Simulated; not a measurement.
**GeSiH6O (SMILES [OH][GeH2][SiH3]): SVWN5/cc-pVDZ**

What is the vertical singlet–triplet gap of GeSiH6O at SVWN5/cc-pVDZ? 

The results are computed with an electronic-structure code.

63 further runs of the same task are left out: 63 set aside as unsound or not needed. Runs told in other sessions of the task aren't counted.

### Step 1. Starting point

GeSiH6O: 9 atoms, total charge 0, spin state singlet. As SMILES, `[OH][GeH2][SiH3]`. The shape is that of a PBE0-D4/def2-TZVP optimisation. This is one conformer, not always the lowest.

Bond lengths: O1–Ge2 1.791 Å, Ge2–Si3 2.389 Å, O1–H4 0.960 Å, Ge2–H5 1.546 Å, Ge2–H6 1.536 Å, Si3–H7 1.488 Å, Si3–H8 1.488 Å, Si3–H9 1.486 Å. Some angles: O1–Ge2–Si3 109.9°, O1–Ge2–H5 109.2°, O1–Ge2–H6 103.6°, Si3–Ge2–H5 111.3°, Si3–Ge2–H6 113.0°, Ge2–O1–H4 112.4°, Ge2–Si3–H7 110.2°, Ge2–Si3–H8 109.3°, Ge2–Si3–H9 110.4°, H5–Ge2–H6 109.6°.

### Step 2. The energy at SVWN5/cc-pVDZ

File input.yaml:

```yaml
crystal:
  periodic: [false, false, false]
  atoms:
    - symbol: O
      position_ang: [-1.665400, 1.003200, -0.854800]
    - symbol: Ge
      position_ang: [0.086300, 0.899600, -0.495500]
    - symbol: Si
      position_ang: [0.525800, -1.010700, 0.870400]
    - symbol: H
      position_ang: [-1.973400, 0.267900, -1.389000]
    - symbol: H
      position_ang: [0.873700, 0.832100, -1.824400]
    - symbol: H
      position_ang: [0.388100, 2.226700, 0.215900]
    - symbol: H
      position_ang: [1.986000, -1.132800, 1.128400]
    - symbol: H
      position_ang: [0.060100, -2.236200, 0.166300]
    - symbol: H
      position_ang: [-0.192800, -0.896100, 2.165800]
basis:
  gaussian:
    orbitals: cc-pVDZ
accuracy: high
output: {orbitals: {seedname: orbitals}}
hamiltonian:
  xc: {name: SVWN5}
```

Run with:

```bash
$ dft run input.yaml --threads 1 --pin off --max-ram 3480MiB --events-out events.jsonl --progress --plain --runs-dir runs
```

What it wrote:

```text
Warning: RAYON_NUM_THREADS=1 ignored (pool sized by the plan → 1); use --threads N
Functional definition: SVWN5
  name "SVWN5"
  exchange = slater_x
  correlation = vwn5_c
2066 factors; integrals over basis functions are off by at most 4.7e-9 eV
mean field evaluation 1: about -66400.9248 eV, gradient 5.5e1 eV
mean field evaluation 2: about -66353.8479 eV, gradient 1.5e2 eV
mean field evaluation 4: about -66406.3621 eV, gradient 7.1e0 eV
mean field evaluation 8: about -66406.5389 eV, gradient 3.8e-1 eV
mean field evaluation 16: about -66406.5393 eV, gradient 5.5e-5 eV
mean field -66406.53928583 eV, -2440.3953067854 hartree, gradient 1.4e-8 eV, S^2 0.000000; 0 other end points of the search recorded, 0 dependent functions left out
reference -66406.53928943 eV, -2440.3953069174 hartree; 30, 30 occupied and 59, 59 virtual orbitals, 2066 factors
Total energy: -66406.53928943 eV, -2440.3953069174 hartree
```

Run time: 6.3 s. Hardware: 1 thread of Arm Neoverse V1, shared host; peak memory 0.23 GiB.

### Step 3. The triplet

File molecule.yaml:

```yaml
crystal:
  periodic: [false, false, false]
  atoms:
    - {symbol: O, position_ang: [-1.665400, 1.003200, -0.854800]}
    - {symbol: Ge, position_ang: [0.086300, 0.899600, -0.495500]}
    - {symbol: Si, position_ang: [0.525800, -1.010700, 0.870400]}
    - {symbol: H, position_ang: [-1.973400, 0.267900, -1.389000]}
    - {symbol: H, position_ang: [0.873700, 0.832100, -1.824400]}
    - {symbol: H, position_ang: [0.388100, 2.226700, 0.215900]}
    - {symbol: H, position_ang: [1.986000, -1.132800, 1.128400]}
    - {symbol: H, position_ang: [0.060100, -2.236200, 0.166300]}
    - {symbol: H, position_ang: [-0.192800, -0.896100, 2.165800]}
basis:
  gaussian: {orbitals: cc-pVDZ}
hamiltonian: {xc: {name: SVWN5}}
magnetization: {spin_polarized: true, initial_magnetization: 2}
output: {orbitals: {seedname: orbitals}}
accuracy: high
```

Run with:

```bash
$ dft run molecule.yaml --threads 1 --pin off --max-ram 3480MiB --events-out events.jsonl --progress --plain --runs-dir runs
```

What it wrote:

```text
Warning: RAYON_NUM_THREADS=1 ignored (pool sized by the plan → 1); use --threads N
Functional definition: SVWN5
  name "SVWN5"
  exchange = slater_x
  correlation = vwn5_c
2066 factors; integrals over basis functions are off by at most 4.7e-9 eV
mean field evaluation 1: about -66394.9680 eV, gradient 4.0e1 eV
mean field evaluation 2: about -66295.5539 eV, gradient 1.3e2 eV
mean field evaluation 4: about -66394.1719 eV, gradient 3.2e1 eV
mean field evaluation 8: about -66401.4486 eV, gradient 5.6e-1 eV
mean field evaluation 16: about -66401.4427 eV, gradient 1.1e-3 eV
mean field evaluation 32: about -66398.2196 eV, gradient 1.2e1 eV
mean field -66401.44265150 eV, -2440.2080089284 hartree, gradient 1.1e-8 eV, S^2 2.001679; 4 other end points of the search recorded, 0 dependent functions left out
reference -66401.44265512 eV, -2440.2080090613 hartree; 31, 29 occupied and 58, 60 virtual orbitals, 2066 factors
Total energy: -66401.44265512 eV, -2440.2080090613 hartree
```

It took 10 s on 1 thread of Arm Neoverse V1, shared host; peak memory 0.28 GiB.

### Step 4. Results

Level: SVWN5/cc-pVDZ.

| quantity | value |
| --- | --- |
| singlet: total energy | -2440.39531 Eh |
| singlet: HOMO energy | -6.28 eV |
| singlet: LUMO energy | -1.12 eV |
| singlet: HOMO–LUMO gap | 5.16 eV |
| triplet: total energy | -2440.20801 Eh |
| triplet: HOMO energy (highest over α and β) | -1.69 eV |
| triplet: ⟨S²⟩ | 2.002 |
| vertical energy of the triplet above the singlet | 5.097 eV |

At this shape the triplet lies 5.10 eV (118 kcal/mol) above the singlet.
